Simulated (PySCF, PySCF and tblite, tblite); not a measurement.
# C10H16: conformers and averaged spectra

Which conformers does C10H16 (`C/C1=C/CC/C=C\[C@@H](C)C1`) populate, and what do their averaged NMR parameters look like?

Computed with tblite 0.8.0 (tight binding) and PySCF 2.14.0 (DFT, with response routines of our own); each step states its level. Atoms count from 0 throughout.

## (1) The molecule as given

26 atoms, charge 0, multiplicity 1; geometry from: MMFF94s geometry.

Bonds of the start (Å): C0–C1 1.49, C0–H10 1.09, C0–H11 1.10, C0–H12 1.09, C1–C2 1.36, C1–C9 1.53, C2–C3 1.49, C2–H13 1.09, C3–C4 1.53, C3–H14 1.10, C3–H15 1.12, C4–C5 1.50, C4–H16 1.10, C4–H17 1.10, C5–C6 1.34, C5–H18 1.09, C6–C7 1.51, C6–H19 1.09, C7–C8 1.54, C7–C9 1.54, C7–H20 1.10, C8–H21 1.10, C8–H22 1.10, C8–H23 1.10 and more.

## (2) GFN2-xTB relaxation, conformer 1

The job: settings as JSON, then the geometry in Å.

```
{"job": {"xc": "GFN2-xTB", "basis": "xTB", "kind": "relax"}, "charge": 0, "multiplicity": 1}
C     -0.747100     2.654600    -0.677000
C     -0.019200     1.521000    -0.042300
C      1.337800     1.435900    -0.095500
C      2.189800     0.353400     0.464200
C      2.097300    -0.973600    -0.300200
C      1.185400    -1.986000     0.330600
C     -0.148500    -1.922400     0.398600
C     -1.014300    -0.816500    -0.155300
C     -2.477400    -1.288600    -0.179900
C     -0.889100     0.483300     0.661900
H     -0.085900     3.353000    -1.188000
H     -1.314400     3.220200     0.081000
H     -1.469800     2.278100    -1.408400
H      1.878200     2.221900    -0.626500
H      3.225000     0.710300     0.424900
H      1.976200     0.209400     1.552300
H      1.812800    -0.807700    -1.350800
H      3.098900    -1.425800    -0.341600
H      1.686900    -2.835800     0.797900
H     -0.653700    -2.734200     0.928900
H     -0.739200    -0.644700    -1.202500
H     -3.121400    -0.525200    -0.647900
H     -2.855100    -1.459800     0.843900
H     -2.599600    -2.219000    -0.756400
H     -0.491000     0.292100     1.667300
H     -1.883700     0.928600     0.833900
```

The run is started by

```console
$ OMP_NUM_THREADS=1 python ens_run.py task.json out
```

The driver reads the study from task.json and runs its stages one after another.

Standard output:

```text
step      E/eV     max force
  0    -803.47966    1.961
  1    -803.54371    1.562
  2    -803.57303    0.253
  3    -803.58266    0.224
  4    -803.59805    0.275
  5    -803.60283    0.202
  6    -803.60625    0.123
  7    -803.60791    0.121
  8    -803.60940    0.096
  9    -803.61063    0.088
 10    -803.61202    0.095
 11    -803.61352    0.094
 12    -803.61529    0.093
 13    -803.61673    0.071
 14    -803.61771    0.057
 15    -803.61853    0.070
 16    -803.61942    0.062
 17    -803.62027    0.062
 18    -803.62093    0.068
 19    -803.62146    0.066
 20    -803.62199    0.061
 21    -803.62256    0.053
 22    -803.62310    0.048
 23    -803.62354    0.046
 24    -803.62389    0.042
 25    -803.62419    0.038
 26    -803.62419    0.038
 27    -803.62433    0.029
 28    -803.62460    0.032
 29    -803.62471    0.039
 30    -803.62494    0.036
 31    -803.62514    0.033
 32    -803.62526    0.025
 33    -803.62538    0.025
 34    -803.62551    0.029
 35    -803.62564    0.031
 36    -803.62576    0.026
 37    -803.62587    0.022
 38    -803.62596    0.022
 39    -803.62606    0.024
 40    -803.62614    0.020
 41    -803.62622    0.018
 42    -803.62629    0.016
 43    -803.62635    0.014
 44    -803.62640    0.013
 45    -803.62645    0.015
 46    -803.62650    0.016
 47    -803.62657    0.018
 48    -803.62663    0.014
 49    -803.62668    0.016
 50    -803.62672    0.015
 51    -803.62677    0.016
 52    -803.62682    0.016
 53    -803.62685    0.011
 54    -803.62687    0.008
 55    -803.62689    0.008
 56    -803.62690    0.008
 57    -803.62691    0.007
 58    -803.62692    0.007
 59    -803.62693    0.006
 60    -803.62694    0.006
 61    -803.62695    0.005
 62    -803.62695    0.005
 63    -803.62696    0.005
 64    -803.62696    0.005
 65    -803.62697    0.006
 66    -803.62698    0.005
 67    -803.62698    0.005
 68    -803.62699    0.004
```

Wall time 0.62 s (1 thread of Arm Neoverse V1, shared host).

Gain 0.147 eV; displacement 0.07 Å root mean square.

## (3) GFN2-xTB relaxation, conformer 2

The job: settings as JSON, then the geometry in Å.

```
{"job": {"xc": "GFN2-xTB", "basis": "xTB", "kind": "relax"}, "charge": 0, "multiplicity": 1}
C      2.563600     1.456900    -0.420400
C      1.196200     0.800600    -0.544200
C      0.978500    -0.046100    -1.560600
C     -0.297800    -0.760500    -1.927200
C     -0.492700    -2.093500    -1.165900
C     -0.565600    -2.090800     0.328300
C     -0.746500    -1.070200     1.183800
C     -1.024300     0.376400     0.856300
C     -1.814800     1.011700     2.005100
C      0.251700     1.182300     0.597900
H      2.438900     2.547200    -0.415500
H      3.217500     1.198900    -1.248000
H      3.044800     1.156400     0.518600
H      1.785800    -0.226500    -2.270600
H     -1.172900    -0.107200    -1.835700
H     -0.248400    -0.996300    -2.980000
H     -1.402200    -2.569600    -1.545700
H      0.335500    -2.762400    -1.453900
H     -0.399800    -3.071400     0.778100
H     -0.695100    -1.311900     2.256200
H     -1.701900     0.439200    -0.005500
H     -1.238400     1.035400     2.933700
H     -2.742000     0.473700     2.210900
H     -2.096900     2.040500     1.756800
H      0.841000     1.178700     1.529000
H     -0.035500     2.230900     0.431900
```

Standard output:

```text
step      E/eV     max force
  0    -803.44108    1.287
  1    -803.47865    0.938
  2    -803.49917    0.283
  3    -803.51388    0.291
  4    -803.52574    0.247
  5    -803.53079    0.195
  6    -803.53505    0.172
  7    -803.53824    0.157
  8    -803.54093    0.108
  9    -803.54282    0.099
 10    -803.54447    0.094
 11    -803.54620    0.101
 12    -803.54765    0.092
 13    -803.54866    0.078
 14    -803.54941    0.055
 15    -803.55018    0.068
 16    -803.55100    0.076
 17    -803.55178    0.065
 18    -803.55250    0.056
 19    -803.55325    0.060
 20    -803.55407    0.058
 21    -803.55488    0.059
 22    -803.55553    0.051
 23    -803.55603    0.049
 24    -803.55654    0.056
 25    -803.55712    0.065
 26    -803.55776    0.055
 27    -803.55837    0.056
 28    -803.55891    0.057
 29    -803.55947    0.061
 30    -803.56012    0.067
 31    -803.56086    0.073
 32    -803.56163    0.065
 33    -803.56239    0.055
 34    -803.56317    0.059
 35    -803.56402    0.070
 36    -803.56492    0.083
 37    -803.56583    0.061
 38    -803.56681    0.069
 39    -803.56798    0.072
 40    -803.56936    0.098
 41    -803.57080    0.091
 42    -803.57215    0.080
 43    -803.57335    0.072
 44    -803.57437    0.074
 45    -803.57516    0.075
 46    -803.57576    0.049
 47    -803.57631    0.054
 48    -803.57694    0.065
 49    -803.57767    0.070
 50    -803.57841    0.059
 51    -803.57913    0.061
 52    -803.57991    0.068
 53    -803.58081    0.078
 54    -803.58172    0.098
 55    -803.58272    0.083
 56    -803.58372    0.082
 57    -803.58448    0.084
 58    -803.58530    0.080
 59    -803.58635    0.082
 60    -803.58760    0.082
 61    -803.58902    0.080
 62    -803.59024    0.091
 63    -803.59128    0.066
 64    -803.59222    0.069
 65    -803.59369    0.070
 66    -803.59539    0.098
 67    -803.59754    0.107
 68    -803.59927    0.075
 69    -803.60043    0.053
 70    -803.60110    0.068
 71    -803.60188    0.067
 72    -803.60259    0.053
 73    -803.60336    0.057
 74    -803.60388    0.058
 75    -803.60488    0.064
 76    -803.60580    0.067
 77    -803.60666    0.061
 78    -803.60742    0.056
 79    -803.60825    0.050
 80    -803.60897    0.053
 81    -803.60952    0.054
 82    -803.60993    0.051
 83    -803.61030    0.044
 84    -803.61067    0.033
 85    -803.61067    0.033
 86    -803.61079    0.026
 87    -803.61100    0.036
 88    -803.61110    0.034
 89    -803.61130    0.050
 90    -803.61152    0.045
 91    -803.61174    0.039
 92    -803.61199    0.038
 93    -803.61219    0.034
 94    -803.61236    0.036
 95    -803.61251    0.034
 96    -803.61266    0.026
 97    -803.61281    0.023
 98    -803.61292    0.024
 99    -803.61301    0.021
100    -803.61311    0.021
101    -803.61321    0.025
102    -803.61333    0.029
103    -803.61345    0.028
104    -803.61358    0.026
105    -803.61371    0.026
106    -803.61384    0.029
107    -803.61401    0.032
108    -803.61422    0.031
109    -803.61446    0.036
110    -803.61469    0.035
111    -803.61488    0.027
112    -803.61502    0.025
113    -803.61514    0.024
114    -803.61523    0.024
115    -803.61531    0.021
116    -803.61537    0.014
117    -803.61542    0.015
118    -803.61547    0.016
119    -803.61551    0.016
120    -803.61556    0.016
121    -803.61559    0.013
122    -803.61561    0.010
123    -803.61563    0.010
124    -803.61565    0.011
125    -803.61568    0.012
126    -803.61571    0.011
127    -803.61573    0.012
128    -803.61576    0.012
129    -803.61578    0.011
130    -803.61580    0.010
131    -803.61583    0.013
132    -803.61586    0.015
133    -803.61590    0.011
134    -803.61592    0.010
135    -803.61595    0.009
136    -803.61597    0.009
137    -803.61599    0.008
138    -803.61600    0.006
139    -803.61601    0.006
140    -803.61602    0.006
141    -803.61603    0.008
142    -803.61604    0.008
143    -803.61606    0.008
144    -803.61607    0.007
145    -803.61609    0.008
146    -803.61611    0.010
147    -803.61613    0.012
148    -803.61616    0.011
149    -803.61618    0.011
150    -803.61621    0.011
151    -803.61623    0.009
152    -803.61625    0.011
153    -803.61626    0.010
154    -803.61627    0.006
155    -803.61628    0.006
156    -803.61628    0.005
157    -803.61629    0.005
158    -803.61629    0.005
159    -803.61630    0.007
160    -803.61631    0.007
161    -803.61631    0.005
162    -803.61631    0.004
163    -803.61632    0.004
164    -803.61632    0.007
165    -803.61633    0.008
166    -803.61634    0.006
167    -803.61635    0.006
168    -803.61635    0.005
169    -803.61636    0.006
170    -803.61637    0.006
171    -803.61637    0.006
172    -803.61638    0.007
173    -803.61639    0.008
174    -803.61640    0.007
175    -803.61641    0.006
176    -803.61642    0.006
177    -803.61643    0.006
178    -803.61644    0.005
179    -803.61645    0.004
```

Run time: 1.6 s. Hardware: 1 thread of Arm Neoverse V1, shared host.

Relaxing gained 0.175 eV and moved the atoms by 0.44 Å on average (rms).

## (4) GFN2-xTB relaxation, conformer 3

The job: settings as JSON, then the geometry in Å.

```
{"job": {"xc": "GFN2-xTB", "basis": "xTB", "kind": "relax"}, "charge": 0, "multiplicity": 1}
C     -0.858700     2.663300    -0.444400
C     -0.075600     1.498800     0.063000
C      1.285500     1.517600     0.042100
C      2.287700     0.478300     0.415600
C      1.852900    -0.993300     0.570500
C      1.217500    -1.559900    -0.676600
C     -0.065800    -1.477000    -1.044800
C     -1.218800    -0.753300    -0.378900
C     -2.141400    -1.798500     0.269100
C     -0.908400     0.360200     0.635000
H     -0.232600     3.453100    -0.858000
H     -1.464000     3.104900     0.365600
H     -1.551800     2.342900    -1.228300
H      1.752900     2.422000    -0.356900
H      3.079900     0.514900    -0.332200
H      2.755400     0.788500     1.376000
H      2.751400    -1.587000     0.779100
H      1.219700    -1.153000     1.440300
H      1.898700    -2.106800    -1.320400
H     -0.332800    -1.983800    -1.963200
H     -1.794300    -0.283400    -1.196900
H     -3.056100    -1.318200     0.655600
H     -1.642400    -2.293400     1.115700
H     -2.462200    -2.567000    -0.454300
H     -0.452900    -0.030700     1.548500
H     -1.864700     0.783300     0.991900
```

Standard output:

```text
step      E/eV     max force
  0    -803.43656    1.965
  1    -803.48524    1.598
  2    -803.51526    0.287
  3    -803.52624    0.306
  4    -803.54444    0.313
  5    -803.54872    0.197
  6    -803.55180    0.110
  7    -803.55351    0.128
  8    -803.55553    0.125
  9    -803.55731    0.098
 10    -803.55917    0.108
 11    -803.56090    0.121
 12    -803.56273    0.122
 13    -803.56436    0.084
 14    -803.56569    0.085
 15    -803.56685    0.071
 16    -803.56795    0.100
 17    -803.56888    0.083
 18    -803.56959    0.062
 19    -803.57017    0.065
 20    -803.57072    0.064
 21    -803.57125    0.067
 22    -803.57173    0.056
 23    -803.57219    0.049
 24    -803.57271    0.057
 25    -803.57333    0.069
 26    -803.57399    0.060
 27    -803.57454    0.051
 28    -803.57493    0.039
 29    -803.57493    0.039
 30    -803.57509    0.034
 31    -803.57544    0.041
 32    -803.57555    0.025
 33    -803.57571    0.035
 34    -803.57582    0.028
 35    -803.57594    0.031
 36    -803.57608    0.032
 37    -803.57621    0.036
 38    -803.57636    0.029
 39    -803.57656    0.038
 40    -803.57682    0.043
 41    -803.57709    0.046
 42    -803.57739    0.036
 43    -803.57777    0.045
 44    -803.57829    0.059
 45    -803.57890    0.067
 46    -803.57952    0.065
 47    -803.58015    0.061
 48    -803.58077    0.059
 49    -803.58135    0.049
 50    -803.58190    0.060
 51    -803.58244    0.074
 52    -803.58309    0.077
 53    -803.58393    0.065
 54    -803.58496    0.076
 55    -803.58614    0.086
 56    -803.58744    0.078
 57    -803.58872    0.070
 58    -803.58990    0.069
 59    -803.59097    0.066
 60    -803.59185    0.072
 61    -803.59252    0.065
 62    -803.59309    0.078
 63    -803.59371    0.069
 64    -803.59447    0.051
 65    -803.59486    0.051
 66    -803.59550    0.056
 67    -803.59612    0.054
 68    -803.59692    0.053
 69    -803.59769    0.048
 70    -803.59836    0.057
 71    -803.59887    0.046
 72    -803.59925    0.051
 73    -803.59957    0.043
 74    -803.59987    0.038
 75    -803.60014    0.032
 76    -803.60030    0.026
 77    -803.60048    0.028
 78    -803.60065    0.028
 79    -803.60087    0.031
 80    -803.60109    0.026
 81    -803.60129    0.034
 82    -803.60145    0.030
 83    -803.60162    0.024
 84    -803.60182    0.028
 85    -803.60202    0.027
 86    -803.60217    0.025
 87    -803.60229    0.020
 88    -803.60239    0.023
 89    -803.60252    0.025
 90    -803.60266    0.024
 91    -803.60280    0.026
 92    -803.60293    0.018
 93    -803.60305    0.020
 94    -803.60319    0.022
 95    -803.60333    0.028
 96    -803.60347    0.027
 97    -803.60357    0.020
 98    -803.60364    0.018
 99    -803.60369    0.016
100    -803.60374    0.018
101    -803.60382    0.017
102    -803.60390    0.023
103    -803.60399    0.027
104    -803.60409    0.025
105    -803.60419    0.023
106    -803.60429    0.022
107    -803.60441    0.025
108    -803.60451    0.019
109    -803.60459    0.020
110    -803.60466    0.022
111    -803.60473    0.024
112    -803.60480    0.023
113    -803.60487    0.015
114    -803.60491    0.012
115    -803.60495    0.013
116    -803.60500    0.017
117    -803.60504    0.014
118    -803.60508    0.013
119    -803.60511    0.011
120    -803.60514    0.013
121    -803.60516    0.010
122    -803.60517    0.007
123    -803.60518    0.007
124    -803.60519    0.007
125    -803.60521    0.006
126    -803.60522    0.006
127    -803.60523    0.007
128    -803.60524    0.006
129    -803.60525    0.008
130    -803.60526    0.008
131    -803.60527    0.006
132    -803.60528    0.007
133    -803.60529    0.006
134    -803.60530    0.007
135    -803.60531    0.006
136    -803.60532    0.005
137    -803.60532    0.004
138    -803.60532    0.004
```

Wall time 1.3 s (1 thread of Arm Neoverse V1, shared host).

The energy fell by 0.169 eV, and the atoms moved 0.33 Å (root mean square).

## (5) GFN2-xTB relaxation, conformer 4

The job: settings as JSON, then the geometry in Å.

```
{"job": {"xc": "GFN2-xTB", "basis": "xTB", "kind": "relax"}, "charge": 0, "multiplicity": 1}
C      1.682100    -1.382500    -1.579100
C      1.144500    -0.440600    -0.522300
C      1.507300     0.852600    -0.539000
C      1.156600     2.014600     0.359500
C      0.146200     1.820000     1.506700
C     -1.262000     1.591800     1.027100
C     -1.819600     0.450800     0.611500
C     -1.226500    -0.931600     0.437100
C     -1.746300    -1.528700    -0.886900
C      0.294800    -1.112000     0.554200
H      2.287900    -2.163600    -1.125800
H      2.287900    -0.866200    -2.318600
H      0.843700    -1.855200    -2.105600
H      2.147000     1.175700    -1.365800
H      2.096900     2.357500     0.816900
H      0.809500     2.833800    -0.257100
H      0.465500     1.064100     2.219500
H      0.135600     2.743800     2.088700
H     -1.894600     2.479900     1.064500
H     -2.876200     0.511900     0.371100
H     -1.673000    -1.541700     1.239200
H     -2.847600    -1.570500    -0.891100
H     -1.376800    -2.539100    -1.019600
H     -1.451800    -0.929800    -1.750900
H      0.510000    -2.185900     0.526900
H      0.637900    -0.826600     1.552300
```

Standard output:

```text
step      E/eV     max force
  0    -803.39909    0.819
  1    -803.43180    0.611
  2    -803.44898    0.260
  3    -803.46571    0.247
  4    -803.48004    0.259
  5    -803.48388    0.213
  6    -803.48690    0.169
  7    -803.48929    0.115
  8    -803.49158    0.083
  9    -803.49296    0.095
 10    -803.49458    0.103
 11    -803.49627    0.103
 12    -803.49775    0.078
 13    -803.49888    0.075
 14    -803.49995    0.080
 15    -803.50110    0.093
 16    -803.50215    0.087
 17    -803.50294    0.065
 18    -803.50357    0.060
 19    -803.50423    0.064
 20    -803.50496    0.052
 21    -803.50561    0.047
 22    -803.50613    0.044
 23    -803.50658    0.043
 24    -803.50695    0.040
 25    -803.50695    0.040
 26    -803.50710    0.032
 27    -803.50726    0.027
 28    -803.50735    0.022
 29    -803.50753    0.030
 30    -803.50761    0.022
 31    -803.50771    0.024
 32    -803.50781    0.030
 33    -803.50791    0.029
 34    -803.50802    0.030
 35    -803.50816    0.025
 36    -803.50832    0.031
 37    -803.50847    0.029
 38    -803.50859    0.023
 39    -803.50870    0.023
 40    -803.50880    0.022
 41    -803.50890    0.022
 42    -803.50899    0.019
 43    -803.50906    0.017
 44    -803.50914    0.026
 45    -803.50926    0.031
 46    -803.50942    0.029
 47    -803.50958    0.025
 48    -803.50974    0.024
 49    -803.50992    0.031
 50    -803.51018    0.039
 51    -803.51053    0.045
 52    -803.51093    0.037
 53    -803.51129    0.041
 54    -803.51159    0.044
 55    -803.51189    0.040
 56    -803.51223    0.038
 57    -803.51253    0.041
 58    -803.51276    0.034
 59    -803.51295    0.030
 60    -803.51313    0.029
 61    -803.51333    0.032
 62    -803.51352    0.027
 63    -803.51370    0.029
 64    -803.51392    0.042
 65    -803.51419    0.049
 66    -803.51454    0.048
 67    -803.51502    0.044
 68    -803.51532    0.042
 69    -803.51575    0.042
 70    -803.51626    0.042
 71    -803.51675    0.042
 72    -803.51716    0.046
 73    -803.51746    0.054
 74    -803.51798    0.051
 75    -803.51865    0.039
 76    -803.51922    0.034
 77    -803.51952    0.034
 78    -803.51987    0.043
 79    -803.52022    0.050
 80    -803.52049    0.033
 81    -803.52067    0.039
 82    -803.52089    0.034
 83    -803.52119    0.042
 84    -803.52178    0.048
 85    -803.52226    0.052
 86    -803.52328    0.065
 87    -803.52468    0.082
 88    -803.52271    0.250
 89    -803.52728    0.071
 90    -803.52833    0.063
 91    -803.52834    0.169
 92    -803.53051    0.054
 93    -803.53117    0.050
 94    -803.53224    0.150
 95    -803.53368    0.048
 96    -803.53437    0.041
 97    -803.53595    0.057
 98    -803.53670    0.063
 99    -803.53800    0.067
100    -803.53921    0.081
101    -803.54087    0.078
102    -803.54257    0.076
103    -803.54362    0.139
104    -803.54590    0.080
105    -803.54735    0.069
106    -803.54876    0.076
107    -803.54967    0.077
108    -803.55080    0.056
109    -803.55164    0.046
110    -803.55216    0.084
111    -803.55271    0.049
112    -803.55327    0.039
113    -803.55392    0.037
114    -803.55436    0.041
115    -803.55530    0.052
116    -803.55641    0.074
117    -803.55777    0.087
118    -803.55958    0.082
119    -803.56178    0.072
120    -803.56388    0.086
121    -803.56545    0.111
122    -803.56644    0.120
123    -803.56822    0.102
124    -803.56973    0.064
125    -803.57113    0.079
126    -803.57230    0.084
127    -803.57389    0.093
128    -803.57540    0.091
129    -803.57700    0.070
130    -803.57788    0.113
131    -803.57868    0.057
132    -803.57927    0.047
133    -803.57997    0.054
134    -803.58034    0.047
135    -803.58091    0.039
136    -803.58128    0.034
137    -803.58161    0.033
138    -803.58188    0.031
139    -803.58212    0.030
140    -803.58235    0.036
141    -803.58257    0.037
142    -803.58283    0.028
143    -803.58309    0.032
144    -803.58330    0.029
145    -803.58353    0.039
146    -803.58372    0.034
147    -803.58388    0.026
148    -803.58403    0.022
149    -803.58420    0.026
150    -803.58435    0.028
151    -803.58449    0.022
152    -803.58461    0.020
153    -803.58471    0.022
154    -803.58480    0.020
155    -803.58487    0.014
156    -803.58492    0.014
157    -803.58496    0.014
158    -803.58501    0.017
159    -803.58506    0.014
160    -803.58513    0.014
161    -803.58519    0.015
162    -803.58524    0.014
163    -803.58527    0.012
164    -803.58530    0.013
165    -803.58533    0.011
166    -803.58536    0.010
167    -803.58538    0.010
168    -803.58539    0.009
169    -803.58540    0.008
170    -803.58542    0.007
171    -803.58543    0.005
172    -803.58543    0.006
173    -803.58544    0.006
174    -803.58545    0.007
175    -803.58546    0.005
176    -803.58546    0.004
```

Wall time 1.7 s (1 thread of Arm Neoverse V1, shared host).

Relaxing gained 0.186 eV and moved the atoms by 0.74 Å on average (rms).

[end of part 1 of 3]
